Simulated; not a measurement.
# In2S3: properties of a relaxed candidate

Method: DFT PBE, scalar-relativistic, plane waves, PAW.

**1. Starting point**

Symmetry: P6/mmm, No. 191, hexagonal system. The conventional cell has a = 6.990 Å, b = 6.990 Å, c = 3.543 Å, α = 90.00°, β = 90.00°, γ = 120.00°. Around In (site symmetry -6m2) lie 6 S at 2.69 Å. S (site symmetry mmm) has 4 In at 2.69 Å as nearest neighbours.

Structure file:

```cif
data_structure
_symmetry_space_group_name_H-M 'P6/mmm'
_symmetry_Int_Tables_number 191
_cell_length_a 6.9904
_cell_length_b 6.9904
_cell_length_c 3.5426
_cell_angle_alpha 90.000
_cell_angle_beta 90.000
_cell_angle_gamma 120.000
_cell_volume 149.92
loop_
_atom_site_label
_atom_site_type_symbol
_atom_site_symmetry_multiplicity
_atom_site_Wyckoff_symbol
_atom_site_fract_x
_atom_site_fract_y
_atom_site_fract_z
_atom_site_occupancy
In1 In 2 d 0.33333 0.66667 0.50000 1
S1 S 3 f 0.50000 0.50000 0.00000 1
```

The cell was relaxed beforehand at this level, from an invented guess; it needn't be the stable form of this composition. At a tolerance of 0.05 Å it has space group P6/mmm (No. 191); it has 29.98 Å³/atom, an uncorrected energy of -0.19 eV/atom over the elements.

**2. Bands, states and charges**

The input, input.yaml:

```yaml
crystal:
  lattice:
    - [6.9904018407, 0.0, 0.0]
    - [-3.4952009204, 6.0538655767, 0.0]
    - [0.0, 0.0, 3.5425514809]
  atoms:
    - { symbol: In, position: [0.3333333333, 0.6666666667, 0.5] }
    - { symbol: In, position: [0.6666666667, 0.3333333333, 0.5] }
    - { symbol: S, position: [0.5, 0.5, 0.0] }
    - { symbol: S, position: [0.0, 0.5, 0.0] }
    - { symbol: S, position: [0.5, 0.0, 0.0] }
basis:
  ecutwfc: 420
kpoints:
  mp_grid: { grid: [6, 6, 10] }
  band_path:
    path:
      - [[0.0, 0.0, 0.0], [0.5, 0.0, 0.0], [0.33333333, 0.33333333, 0.0], [0.0, 0.0, 0.0], [0.0, 0.0, 0.5], [0.5, 0.0, 0.5], [0.33333333, 0.33333333, 0.5], [0.0, 0.0, 0.5]]
      - [[0.5, 0.0, 0.5], [0.5, 0.0, 0.0]]
      - [[0.33333333, 0.33333333, 0.5], [0.33333333, 0.33333333, 0.0]]
    npoints: 14
hamiltonian:
  xc: pbe
scf:
  occupations: { method: gaussian, width: 0.1 }
  n_extra_bands: 12
output:
  forces: true
  stress: true
  eigenvalues: true
  populations: true
  dos: { projected: true, de: 0.02, nscf_kmesh: { grid: [8, 8, 12] } }
  bader: true
  write_density: true
  write_potential: true
  elf: true
  volumetric_format: npy
```

The run is started by

```sh
dft run input.yaml --threads 1 --pin off --max-ram 2048MiB --backend cpu --events-out ev --progress --plain --runs-dir out
```

Q: Estimate wall time and peak memory on 1 thread of AMD EPYC 7R43 (Zen 3), shared host.

About 85 s, with a peak of 0.68 GiB.
